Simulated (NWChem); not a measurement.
**Correlation energy of bromotrifluoromethane (CBrF₃)**

SMILES: BrC(F)(F)F
```xyz
5

F      1.2957    -0.5533     1.0725
C      0.8140     0.0419     0.0000
F      1.2957    -0.5533    -1.0725
F      1.2001     1.3019     0.0000
Br    -1.1145    -0.0574     0.0000
```
Charge 0, spin multiplicity 1.

Everything below was run with NWChem. Structure: optimised with PBE0/def2-SVP, a minimum by its harmonic frequencies.

Basis set: def2-SVP. Each correlation energy counts from its own Hartree-Fock reference.

```
method        correlation energy (mHa)  difference from CCSD(T)
------------  ------------------------  -----------------------
MP2                             -911.0                    +28.5
SCS-MP2                         -863.7                    +75.7
CCSD                            -920.0                    +19.4
CCSD+T(CCSD)                    -941.5                     -2.0
CCSD(T)                         -939.5                      0.0
```

The values span 77.8 mHa, from CCSD+T(CCSD) (lowest) to SCS-MP2 (highest). 

The Hamiltonian is non-relativistic. The correlated methods keep 13 core orbitals frozen. No row is a measurement; the coupled-cluster row has its own basis-set and correlation limits.
